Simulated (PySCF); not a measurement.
**CH4BFO (SMILES COBF) at PBE/def2-TZVP**

What is the vertical singlet–triplet gap of CH4BFO at PBE/def2-TZVP? The job is set up through a Python script.

Program for the calculation: PySCF 2.14.0.

2 further runs of the same task are left out: 2 set aside as unsound or not needed.

## 1. The molecule

CH4BFO has 8 atoms, charge 0, and is taken as a singlet. As SMILES, `COBF`. The shape is that of a PBE0-D4/def2-TZVP optimisation. This is one conformer, not always the lowest.

Bond lengths: C1–O2 1.413 Å, O2–B3 1.339 Å, B3–F4 1.325 Å, C1–H5 1.093 Å, C1–H6 1.091 Å, C1–H7 1.091 Å, B3–H8 1.199 Å. Angles: C1–O2–B3 121.8°, O2–B3–F4 117.6°, O2–C1–H5 111.6°, O2–C1–H6 108.9°, O2–C1–H7 108.9°, O2–B3–H8 123.0°, F4–B3–H8 119.3°, H5–C1–H6 109.3°, H5–C1–H7 109.3°, H6–C1–H7 108.8°.

## 2. A single-point energy at PBE/def2-TZVP

Contents of calc.py:

```python
from pyscf import gto, dft

mol = gto.Mole()
mol.atom = [
    ('C', (-0.192200, 1.053800, -0.054400)),
    ('O', (0.124300, -0.158000, -0.708000)),
    ('B', (0.270900, -1.305800, -0.034500)),
    ('F', (0.567600, -2.393000, -0.730600)),
    ('H', (-0.296900, 0.914100, 1.025000)),
    ('H', (-1.128700, 1.440000, -0.460100)),
    ('H', (0.601100, 1.777800, -0.248400)),
    ('H', (0.145900, -1.386100, 1.155100)),
]
mol.max_memory = 1860
mol.charge = 0
mol.basis = 'def2-tzvp'
mol.verbose = 3
mol.build()

ks = dft.RKS(mol, xc='pbe')
ks.conv_tol = 1e-10
ks.grids.level = 4
ks.kernel()
if not ks.converged:
    ks = ks.newton().run(ks.mo_coeff, ks.mo_occ)

etot = ks.e_tot
print('E(%s) = %.9f' % ('PBE', etot))
```

The run is started by

```bash
$ OMP_NUM_THREADS=1 python calc.py
```

The program printed:

```text
converged SCF energy = -240.348435053291
E(PBE) = -240.348435053
```

Run time: 8.4 s. Hardware: 1 thread of AMD EPYC 9R45 (Zen 5), shared host; peak memory 0.98 GiB.

## 3. The triplet at the same level

Contents of input.py:

```python
from pyscf import gto, dft

mol = gto.Mole()
mol.atom = '''
C       -0.192200       1.053800      -0.054400
O        0.124300      -0.158000      -0.708000
B        0.270900      -1.305800      -0.034500
F        0.567600      -2.393000      -0.730600
H       -0.296900       0.914100       1.025000
H       -1.128700       1.440000      -0.460100
H        0.601100       1.777800      -0.248400
H        0.145900      -1.386100       1.155100
'''
mol.max_memory = 1860
mol.spin = 2
mol.verbose = 3
mol.basis = 'def2-tzvp'
mol.build()

mf = dft.UKS(mol, xc='pbe')
mf.conv_tol = 1e-10
mf.grids.level = 4
mf.kernel()
if not mf.converged:
    mf = mf.newton().run(mf.mo_coeff, mf.mo_occ)

etot = mf.e_tot
print('E(%s) = %.9f' % ('PBE', etot))
```

The run is started by

```bash
$ OMP_NUM_THREADS=1 python input.py
```

The program printed:

```text
WARN: HOMO -0.0752324314614441 >= LUMO -0.373760513224375

WARN: HOMO -0.0605470842156421 >= LUMO -0.103255792607584

WARN: HOMO -0.0149880082620402 >= LUMO -0.251564257023251

WARN: HOMO -0.0543884542856929 >= LUMO -0.29887276001851

WARN: HOMO -0.0374147974705501 >= LUMO -0.277543692114051

WARN: HOMO -0.0451661020768945 >= LUMO -0.290974366841452

WARN: HOMO -0.0434079787042876 >= LUMO -0.2914725049065

WARN: HOMO -0.0494768186197803 >= LUMO -0.294919791698889

WARN: HOMO -0.0495563843844913 >= LUMO -0.295761960084574

WARN: HOMO -0.0509648916503274 >= LUMO -0.296343663690458

WARN: HOMO -0.0494265454948177 >= LUMO -0.294586752817227

WARN: HOMO -0.0507352792341038 >= LUMO -0.293861273635096

WARN: HOMO -0.0490456065826699 >= LUMO -0.295051122145077

WARN: HOMO -0.0507289226093164 >= LUMO -0.291955111239723

WARN: HOMO -0.0484883363747599 >= LUMO -0.292638170914244

WARN: HOMO -0.0479748030262073 >= LUMO -0.294116583909512

WARN: HOMO -0.0469708072304584 >= LUMO -0.294070101172829

WARN: HOMO -0.0470403137209807 >= LUMO -0.292891463558019

WARN: HOMO -0.0483562930149439 >= LUMO -0.294355576456148

WARN: HOMO -0.0480712830498149 >= LUMO -0.294166477328204

WARN: HOMO -0.0479856322278778 >= LUMO -0.294146761716826

WARN: HOMO -0.0479803329126831 >= LUMO -0.294130000226152

WARN: HOMO -0.0480043008082021 >= LUMO -0.294149969879492

WARN: HOMO -0.0479801025114099 >= LUMO -0.294137503134785

WARN: HOMO -0.0479784369284637 >= LUMO -0.29413580204137

WARN: HOMO -0.0479788600764586 >= LUMO -0.294136058013122

WARN: HOMO -0.0479786590603801 >= LUMO -0.294135744145863

WARN: HOMO -0.0479791621545473 >= LUMO -0.294136182214606

WARN: HOMO -0.0479789908208836 >= LUMO -0.294135986477261

WARN: HOMO -0.0479788643532757 >= LUMO -0.294136108385546

converged SCF energy = -240.09441427794  <S^2> = 2.002615  2S+1 = 3.0017428
E(PBE) = -240.094414278
```

Run time: 29 s. Hardware: 1 thread of AMD EPYC 9R45 (Zen 5), shared host; peak memory 0.99 GiB.

## 4. Summary of results

At PBE/def2-TZVP:

| quantity | value |
| --- | --- |
| singlet: total energy | -240.34844 Eh |
| singlet: dipole moment | 2.43 D |
| singlet: HOMO energy | -7.75 eV |
| singlet: LUMO energy | -0.60 eV |
| singlet: HOMO–LUMO gap | 7.15 eV |
| triplet: total energy | -240.09441 Eh |
| triplet: dipole moment | 3.98 D |
| triplet: HOMO energy (highest over α and β) | -1.31 eV |
| triplet: ⟨S²⟩ | 2.003 |
| vertical energy of the triplet above the singlet | 6.912 eV |

What this shows: At this shape the triplet lies 6.91 eV (667 kJ/mol) above the singlet. Mulliken charges (singlet) run from -0.20 on F4 to +0.23 on B3.
